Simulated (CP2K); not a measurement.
**PM6 run of BNH2Cl2 (SMILES NB(Cl)Cl)**

Wanted: energy and gradient of BNH2Cl2. 

The calculation is run with CP2K 2026.2.

2 further runs of the same task are left out: 1 that didn't finish, 1 set aside as unsound or not needed.

## (1) The molecule

BNH2Cl2 has 6 atoms, charge 0, and is taken as a singlet. As SMILES, `NB(Cl)Cl`. The coordinates come from a PBE0-D4/def2-TZVP relaxation.

Bond lengths: N1–B2 1.384 Å, B2–Cl3 1.761 Å, B2–Cl4 1.761 Å, N1–H5 1.005 Å, N1–H6 1.005 Å. Angles: N1–B2–Cl3 120.3°, N1–B2–Cl4 120.3°, Cl3–B2–Cl4 119.5°, B2–N1–H5 122.3°, B2–N1–H6 122.3°, H5–N1–H6 115.3°.

## (2) Energy and gradient at PM6

mol.inp reads:

```
&GLOBAL
  PROJECT mol
  RUN_TYPE ENERGY_FORCE
  PRINT_LEVEL LOW
&END
&FORCE_EVAL
  METHOD QUICKSTEP
  &DFT
    CHARGE 0
    MULTIPLICITY 1
    &QS
      METHOD PM6
      EPS_DEFAULT 1.0E-10
      &SE
        &COULOMB
          CUTOFF [angstrom] 50
          RC_RANGE [angstrom] 0
        &END
        &EXCHANGE
          CUTOFF [angstrom] 50
          RC_RANGE [angstrom] 0
        &END
      &END
    &END
    &POISSON
      PERIODIC NONE
      POISSON_SOLVER ANALYTIC
    &END
    &SCF
      SCF_GUESS ATOMIC
      EPS_SCF 1.0E-06
      MAX_SCF 30
      &OT ON
        MINIMIZER DIIS
        PRECONDITIONER FULL_SINGLE_INVERSE
      &END
      &OUTER_SCF
        EPS_SCF 1.0E-06
        MAX_SCF 5
      &END
    &END
    &PRINT
      &MOMENTS
        PERIODIC F
        REFERENCE COM
        MAX_MOMENT 1
      &END
      &MO_CUBES
        NLUMO 5
        NHOMO -1
        WRITE_CUBE F
      &END
      &HIRSHFELD OFF
      &END
    &END
  &END
  &SUBSYS
    &CELL
      ABC [angstrom] 15.5 15.4 13.5
      PERIODIC NONE
    &END
    &COORD
      N      0.479500     0.537500     0.353200
      B     -0.329000    -0.400500    -0.264400
      Cl    -2.038200    -0.065500    -0.525000
      Cl     0.342900    -1.939100    -0.796300
      H      1.458300     0.378700     0.517300
      H      0.128700     1.425000     0.668800
    &END
    &TOPOLOGY
      &CENTER_COORDINATES
      &END
    &END
  &END
  &PRINT
    &FORCES ON
    &END
  &END
&END
```

Launch:

```sh
$ OMP_NUM_THREADS=1 cp2k.psmp -i mol.inp > mol.out 2>&1
```

What it wrote:

```text
CP2K| version string:                                       CP2K version 2026.2
[...]
 GLOBAL| Method name                                                        CP2K
[...]
 GLOBAL| Run type                                                   ENERGY_FORCE
[...]
                             - Atoms:                                          6
[...]
                             - Spherical basis functions:                     28
[...]
 Number of electrons:                                                         24
[...]
     1 OT DIIS     0.80E-01    0.0     0.28059822       -25.5954454679 -2.56E+01
[...]
     7 OT DIIS     0.80E-01    0.0     0.00000081       -28.4648413635 -2.53E-10
  *** SCF run converged in     7 steps ***
  Core-core repulsion energy [eV]:                           1201.43436674007467
  Core Hamiltonian energy [eV]:                             -1230.22059318767879
  Two-electron integral energy [eV]:                        -1491.56299662253559
  Electronic energy [eV]:                                   -1976.00209149894681
  Total energy [eV]:                                         -774.56772475887203
  Atomic reference energy [eV]:                               770.61841169461286
  Heat of formation [kcal/mol]:                               -91.07333003721308
[...]
 SE_DIPOLE| Moment [Debye]         -1.96261065      -2.27772440      -1.49947723
 SE_DIPOLE| Derivative [a.u.]       0.00000000       0.00000000       0.00000000
 *** WARNING in qs_scf_post_se.F:140 :: Printing of MO cube files not ***
 *** implemented for Semi-Empirical method.                           ***
 ENERGY| Total FORCE_EVAL ( QS ) energy [hartree]            -28.464841363578824
 FORCES| Atomic forces [hartree/bohr]
 FORCES|   Atom     x               y               z               |f|
 FORCES|      1  8.68868696E-03  1.01248415E-02  6.65488322E-03   1.49094992E-02
 FORCES|      2 -5.63473638E-03 -6.55839855E-03 -4.31540732E-03   9.66362178E-03
 FORCES|      3  3.22577423E-04 -2.70276440E-03 -1.14044621E-03   2.95120469E-03
 FORCES|      4 -2.84432255E-03 -2.05249533E-04 -7.76545415E-04   2.95555763E-03
 FORCES|      5 -1.77072706E-03  8.64473337E-04 -3.56978562E-05   1.97080258E-03
 FORCES|      6  1.23852160E-03 -1.52290238E-03 -3.86786412E-04   2.00069266E-03
 FORCES| Sum     1.38777878E-16 -7.21644966E-16 -2.08166817E-17
 FORCES| Total atomic force                                       7.35162629E-16
[...]
```

Run time: 0.85 s. Hardware: 1 thread of Arm Neoverse N1, shared host; peak memory 0.14 GiB.

## (3) Outcome

At PM6:

| quantity | value |
| --- | --- |
| total energy | -28.46484 Eh |
| dipole moment | 3.36 D |
| heat of formation at this unrelaxed shape | -91.1 kcal/mol |
| largest force on an atom | 0.767 eV/Å |

What this shows: The largest force is 0.77 eV/Å: the shape isn't a stationary point for this species at this level.
